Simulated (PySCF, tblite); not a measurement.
# C₂H₃F₃: metal-cation adducts, part 4 of 4

tblite 0.8.0 and PySCF 2.14.0. Atoms count from 0. Earlier steps stand in the parts before.

## Step 22: Metal-cation adducts: wB97X-D3(BJ)/def2-TZVP

This step combines the energies above: geometries from PBE0-D3(BJ)/def2-SVP, zero-point and thermal terms from GFN2-xTB.

The job: settings as JSON, then the geometry in Å.

```
{"job": {"kind": "mc", "partners": ["Be2+", "K+", "Na+"], "geom": {"xc": "PBE0", "basis": "def2-SVP", "d3": "d3bj", "grid": 1}, "level": {"xc": "wB97X", "basis": "def2-TZVP", "d3": "d3bj"}}, "charge": 0, "multiplicity": 1}
F      1.275009     0.493447    -1.140918
C      0.722751    -0.243922    -0.136362
C     -0.704147     0.194437     0.090436
F     -1.261767    -0.633510     1.000580
F     -0.733125     1.447607     0.580410
H      1.288866    -0.096972     0.798816
H      0.732742    -1.312778    -0.404974
H     -1.302468     0.169204    -0.837668
```

Output (the driver's rows laid out field by field):

```text
metal-cation adducts, wB97X-D3(BJ)/def2-TZVP // PBE0-D3(BJ)/def2-SVP

row 1
  formula                 C2H3F3K
  charge                  1
  multiplicity            1
  smiles                  FCC(F)F.[K+]
  kept                    yes
  pieces                  1
  point_group             C1
  partner                 K+
  start_atom              0
  bound_to                0 F 2.656; 3 F 2.819; 4 F 2.868
  nearest                 0 F 2.656
  parent_bonds_kept       yes
  faults                  thermal_terms_from_another_structure
  electronic              90.36
  enthalpy                90.38
  free_energy             60.34

row 2
  formula                 C2H3F3K
  charge                  1
  multiplicity            1
  smiles                  FCC(F)F.[K+]
  kept                    yes
  pieces                  1
  point_group             C1
  partner                 K+
  start_atom              3
  bound_to                3 F 2.795; 4 F 2.694
  nearest                 4 F 2.694
  parent_bonds_kept       yes
  faults                  thermal_terms_from_another_structure
  electronic              58.81
  enthalpy                59.05
  free_energy             30.38

row 3
  formula                 C2H3F3Na
  charge                  1
  multiplicity            1
  smiles                  FCC(F)F.[Na+]
  kept                    yes
  pieces                  1
  point_group             Cs
  partner                 Na+
  start_atom              0
  bound_to                0 F 2.282; 3 F 2.49; 4 F 2.454
  nearest                 0 F 2.282
  parent_bonds_kept       yes
  faults                  thermal_terms_from_another_structure
  electronic              116.57
  enthalpy                116.91
  free_energy             87.56
  partner_charge          0.92

row 4
  formula                 C2H3F3Na
  charge                  1
  multiplicity            1
  smiles                  FCC(F)F.[Na+]
  kept                    yes
  pieces                  1
  point_group             C1
  partner                 Na+
  start_atom              3
  bound_to                3 F 2.367; 4 F 2.298
  nearest                 4 F 2.298
  parent_bonds_kept       yes
  faults                  thermal_terms_from_another_structure
  electronic              80.1
  enthalpy                80.62
  free_energy             51.42
  partner_charge          0.938
```

It took 3.8 min on 1 thread of Arm Neoverse V1, shared host; peak memory 0.85 GiB.

Some single points behind these values are not shown above.

Energy given off on binding (kJ/mol, gas phase, 298 K for the thermal columns):

| partner | nearest atom | electronic | enthalpy | free energy |
| --- | --- | --- | --- | --- |
| K+ at F0 | F0, 2.66 Å | 90.4 | 90.4 | 60.3 |
| K+ at F4 | F4, 2.69 Å | 58.8 | 59.0 | 30.4 |
| Na+ at F0 | F0, 2.28 Å | 116.6 | 116.9 | 87.6 |
| Na+ at F4 | F4, 2.30 Å | 80.1 | 80.6 | 51.4 |

The driver flags rows whose values are rough: thermal terms taken from another structure (K+, Na+).

## Step 23: Single point (C₂H₃F₃): r2SCAN-D3(BJ)/def2-SVP

Geometry: PBE0-D3(BJ)/def2-SVP.

The job: settings as JSON, then the geometry in Å.

```
{"job": {"kind": "sp", "xc": "r2SCAN", "basis": "def2-SVP", "d3": "d3bj", "grid": 0}, "charge": 0, "multiplicity": 1}
F      1.275009     0.493447    -1.140918
C      0.722751    -0.243922    -0.136362
C     -0.704147     0.194437     0.090436
F     -1.261767    -0.633510     1.000580
F     -0.733125     1.447607     0.580410
H      1.288866    -0.096972     0.798816
H      0.732742    -1.312778    -0.404974
H     -1.302468     0.169204    -0.837668
```

Log:

```text
final grid: 7296 points
cycle   1  E = -376.9851811677  dE =  5.042e-01  |g| = 7.432e-01  |ddm| = 2.770e+00
cycle   2  E = -376.8249577234  dE =  1.602e-01  |g| = 1.237e+00  |ddm| = 1.391e+00
cycle   3  E = -377.0713960789  dE = -2.464e-01  |g| = 6.747e-02  |ddm| = 9.077e-01
cycle   4  E = -377.0722560409  dE = -8.600e-04  |g| = 3.024e-02  |ddm| = 7.632e-02
cycle   5  E = -377.0724397158  dE = -1.837e-04  |g| = 8.407e-03  |ddm| = 2.791e-02
cycle   6  E = -377.0724500630  dE = -1.035e-05  |g| = 2.990e-03  |ddm| = 7.845e-03
cycle   7  E = -377.0724516808  dE = -1.618e-06  |g| = 3.518e-04  |ddm| = 2.552e-03
cycle   8  E = -377.0724517047  dE = -2.389e-08  |g| = 1.104e-04  |ddm| = 3.896e-04
cycle   9  E = -377.0724517068  dE = -2.091e-09  |g| = 3.896e-05  |ddm| = 1.005e-04
converged SCF energy = -377.0724517068
```

It took 1.8 s on 1 thread of Arm Neoverse V1, shared host.

A normal end doesn't make this result sound: grid level 0 is too coarse.

## Step 24: Single point (C₂H₃F₃K+): r2SCAN-D3(BJ)/def2-SVP

Geometry: PBE0-D3(BJ)/def2-SVP.

The job: settings as JSON, then the geometry in Å.

```
{"job": {"kind": "sp", "xc": "r2SCAN", "basis": "def2-SVP", "d3": "d3bj", "grid": 0}, "charge": 1, "multiplicity": 1}
F      1.807961     0.146901    -0.697931
C      0.767632    -0.653302    -0.247593
C     -0.465158     0.209615    -0.203217
F     -0.232988     1.280536     0.609998
F     -0.685013     0.737012    -1.439847
H      1.013791    -1.033169     0.754692
H      0.630985    -1.490505    -0.947380
H     -1.369707    -0.317412     0.137704
K      1.375569     2.717984    -1.204472
```

Log:

```text
final grid: 9704 points
cycle   1  E = -976.6781408826  dE =  6.503e-01  |g| = 7.127e-01  |ddm| = 2.945e+00
cycle   2  E = -976.5146162326  dE =  1.635e-01  |g| = 1.221e+00  |ddm| = 1.245e+00
cycle   3  E = -976.7589060683  dE = -2.443e-01  |g| = 6.150e-02  |ddm| = 8.332e-01
cycle   4  E = -976.7595795799  dE = -6.735e-04  |g| = 2.560e-02  |ddm| = 6.489e-02
cycle   5  E = -976.7597030886  dE = -1.235e-04  |g| = 8.412e-03  |ddm| = 2.229e-02
cycle   6  E = -976.7597144149  dE = -1.133e-05  |g| = 1.969e-03  |ddm| = 5.948e-03
cycle   7  E = -976.7597151614  dE = -7.466e-07  |g| = 2.405e-04  |ddm| = 1.800e-03
cycle   8  E = -976.7597151734  dE = -1.198e-08  |g| = 3.698e-05  |ddm| = 2.744e-04
cycle   9  E = -976.7597151736  dE = -2.110e-10  |g| = 1.988e-05  |ddm| = 4.776e-05
converged SCF energy = -976.7597151736
```

Run time: 3.7 s. Hardware: 1 thread of Arm Neoverse V1, shared host.

The run ended normally, but its values are not to be used for the molecule: grid level 0 is too coarse.

## Step 25: Single point (K+): r2SCAN-D3(BJ)/def2-SVP

Geometry: atom.

The job: settings as JSON, then the geometry in Å.

```
{"job": {"kind": "sp", "xc": "r2SCAN", "basis": "def2-SVP", "d3": "d3bj", "grid": 0}, "charge": 1, "multiplicity": 1}
K      0.000000     0.000000     0.000000
```

Log:

```text
final grid: 2416 points
cycle   1  E = -599.6496683781  dE =  1.121e-01  |g| = 3.093e-02  |ddm| = 1.108e+00
cycle   2  E = -599.6501830563  dE = -5.147e-04  |g| = 2.342e-03  |ddm| = 6.368e-02
cycle   3  E = -599.6501853262  dE = -2.270e-06  |g| = 5.721e-05  |ddm| = 4.921e-03
cycle   4  E = -599.6501853275  dE = -1.242e-09  |g| = 1.182e-06  |ddm| = 8.886e-05
converged SCF energy = -599.6501853275
```

Run time: 0.05 s. Hardware: 1 thread of Arm Neoverse V1, shared host.

A normal end doesn't make this result sound: grid level 0 is too coarse.

## Step 26: Single point (C₂H₃F₃K+): r2SCAN-D3(BJ)/def2-SVP

Geometry: PBE0-D3(BJ)/def2-SVP.

The job: settings as JSON, then the geometry in Å.

```
{"job": {"kind": "sp", "xc": "r2SCAN", "basis": "def2-SVP", "d3": "d3bj", "grid": 0}, "charge": 1, "multiplicity": 1}
F      0.921447     1.043239    -0.820156
C      0.603703    -0.189072    -0.359013
C     -0.841898    -0.180370     0.061033
F     -1.193888    -1.415426     0.529083
F     -1.032974     0.663421     1.123828
H      1.235372    -0.452805     0.506805
H      0.738892    -0.947726    -1.147637
H     -1.537433     0.116111    -0.738840
K     -2.119916    -0.814978     3.096675
```

Log:

```text
final grid: 9704 points
cycle   1  E = -976.6622174370  dE =  6.508e-01  |g| = 7.242e-01  |ddm| = 2.956e+00
cycle   2  E = -976.5019358446  dE =  1.603e-01  |g| = 1.221e+00  |ddm| = 1.340e+00
cycle   3  E = -976.7465102806  dE = -2.446e-01  |g| = 6.473e-02  |ddm| = 8.751e-01
cycle   4  E = -976.7471888761  dE = -6.786e-04  |g| = 3.324e-02  |ddm| = 7.237e-02
cycle   5  E = -976.7473994541  dE = -2.106e-04  |g| = 8.696e-03  |ddm| = 2.820e-02
cycle   6  E = -976.7474104058  dE = -1.095e-05  |g| = 3.036e-03  |ddm| = 7.751e-03
cycle   7  E = -976.7474122022  dE = -1.796e-06  |g| = 3.528e-04  |ddm| = 2.651e-03
cycle   8  E = -976.7474122228  dE = -2.057e-08  |g| = 1.565e-04  |ddm| = 3.853e-04
cycle   9  E = -976.7474122267  dE = -3.879e-09  |g| = 3.870e-05  |ddm| = 1.310e-04
converged SCF energy = -976.7474122267
```

Wall time 3.6 s (1 thread of Arm Neoverse V1, shared host).

It converged, yet the result is unsound: grid level 0 is too coarse.

## Step 27: Metal-cation adducts: r2SCAN-D3(BJ)/def2-SVP

This step combines the energies above: geometries from PBE0-D3(BJ)/def2-SVP, zero-point and thermal terms from GFN2-xTB.

The job: settings as JSON, then the geometry in Å.

```
{"job": {"kind": "mc", "partners": ["Be2+", "K+", "Na+"], "geom": {"xc": "PBE0", "basis": "def2-SVP", "d3": "d3bj", "grid": 1}, "level": {"xc": "r2SCAN", "basis": "def2-SVP", "d3": "d3bj", "grid": 0}}, "charge": 0, "multiplicity": 1}
F      1.275009     0.493447    -1.140918
C      0.722751    -0.243922    -0.136362
C     -0.704147     0.194437     0.090436
F     -1.261767    -0.633510     1.000580
F     -0.733125     1.447607     0.580410
H      1.288866    -0.096972     0.798816
H      0.732742    -1.312778    -0.404974
H     -1.302468     0.169204    -0.837668
```

Output (the driver's rows laid out field by field):

```text
metal-cation adducts, r2SCAN-D3(BJ)/def2-SVP // PBE0-D3(BJ)/def2-SVP

row 1
  formula                 C2H3F3K
  charge                  1
  multiplicity            1
  smiles                  FCC(F)F.[K+]
  kept                    yes
  pieces                  1
  point_group             C1
  partner                 K+
  start_atom              0
  bound_to                0 F 2.656; 3 F 2.819; 4 F 2.868
  nearest                 0 F 2.656
  parent_bonds_kept       yes
  faults                  thermal_terms_from_another_structure
  electronic              97.35
  enthalpy                97.37
  free_energy             67.33

row 2
  formula                 C2H3F3K
  charge                  1
  multiplicity            1
  smiles                  FCC(F)F.[K+]
  kept                    yes
  pieces                  1
  point_group             C1
  partner                 K+
  start_atom              3
  bound_to                3 F 2.795; 4 F 2.694
  nearest                 4 F 2.694
  parent_bonds_kept       yes
  faults                  thermal_terms_from_another_structure
  electronic              65.05
  enthalpy                65.28
  free_energy             36.62
```

It took 9.4 s on 1 thread of Arm Neoverse V1, shared host.

Diagnosis: the input is at fault (the grid is far too coarse), so its values are no properties of the molecule.

## Step 28: What came out

What follows sums up all 4 parts.

| quantity | value |
| --- | --- |
| strongest single infrared mode (GFN2-xTB) | 1072 cm⁻¹, 154 km/mol |
| zero-point energy (GFN2-xTB) | 31.6 kcal/mol |
| point group | C1 |
| rotational constants (main isotopes) | 9.18, 3.67, 2.83 GHz |
| binding enthalpy (−ΔH), K+ at F0 (wB97X-D3(BJ)/def2-TZVP) | 90.4 kJ/mol |
| binding enthalpy (−ΔH), K+ at F4 (wB97X-D3(BJ)/def2-TZVP) | 59.0 kJ/mol |
| binding enthalpy (−ΔH), Na+ at F0 (wB97X-D3(BJ)/def2-TZVP) | 116.9 kJ/mol |
| binding enthalpy (−ΔH), Na+ at F4 (wB97X-D3(BJ)/def2-TZVP) | 80.6 kJ/mol |
| runs | 0 failed, 5 ended on unsound input |

In words: No mode is imaginary among the 18: a minimum at this level. Unscaled tight-binding wavenumbers are off by several per cent, some by more. Its intensities can rank the bands wrongly. The optimisation took 7 steps and gained 0.084 eV; among the close pairs (by a distance rule), C1–C2 changed most, from 1.529 to 1.510 Å (PBE0/def2-SVP). At wB97X-D3(BJ)/def2-TZVP the binding enthalpy (−ΔH) runs from 59.0 kJ/mol (K+ at F4) to 116.9 kJ/mol (Na+ at F0). The driver flags rows whose values are rough: thermal terms taken from another structure (K+, Na+).
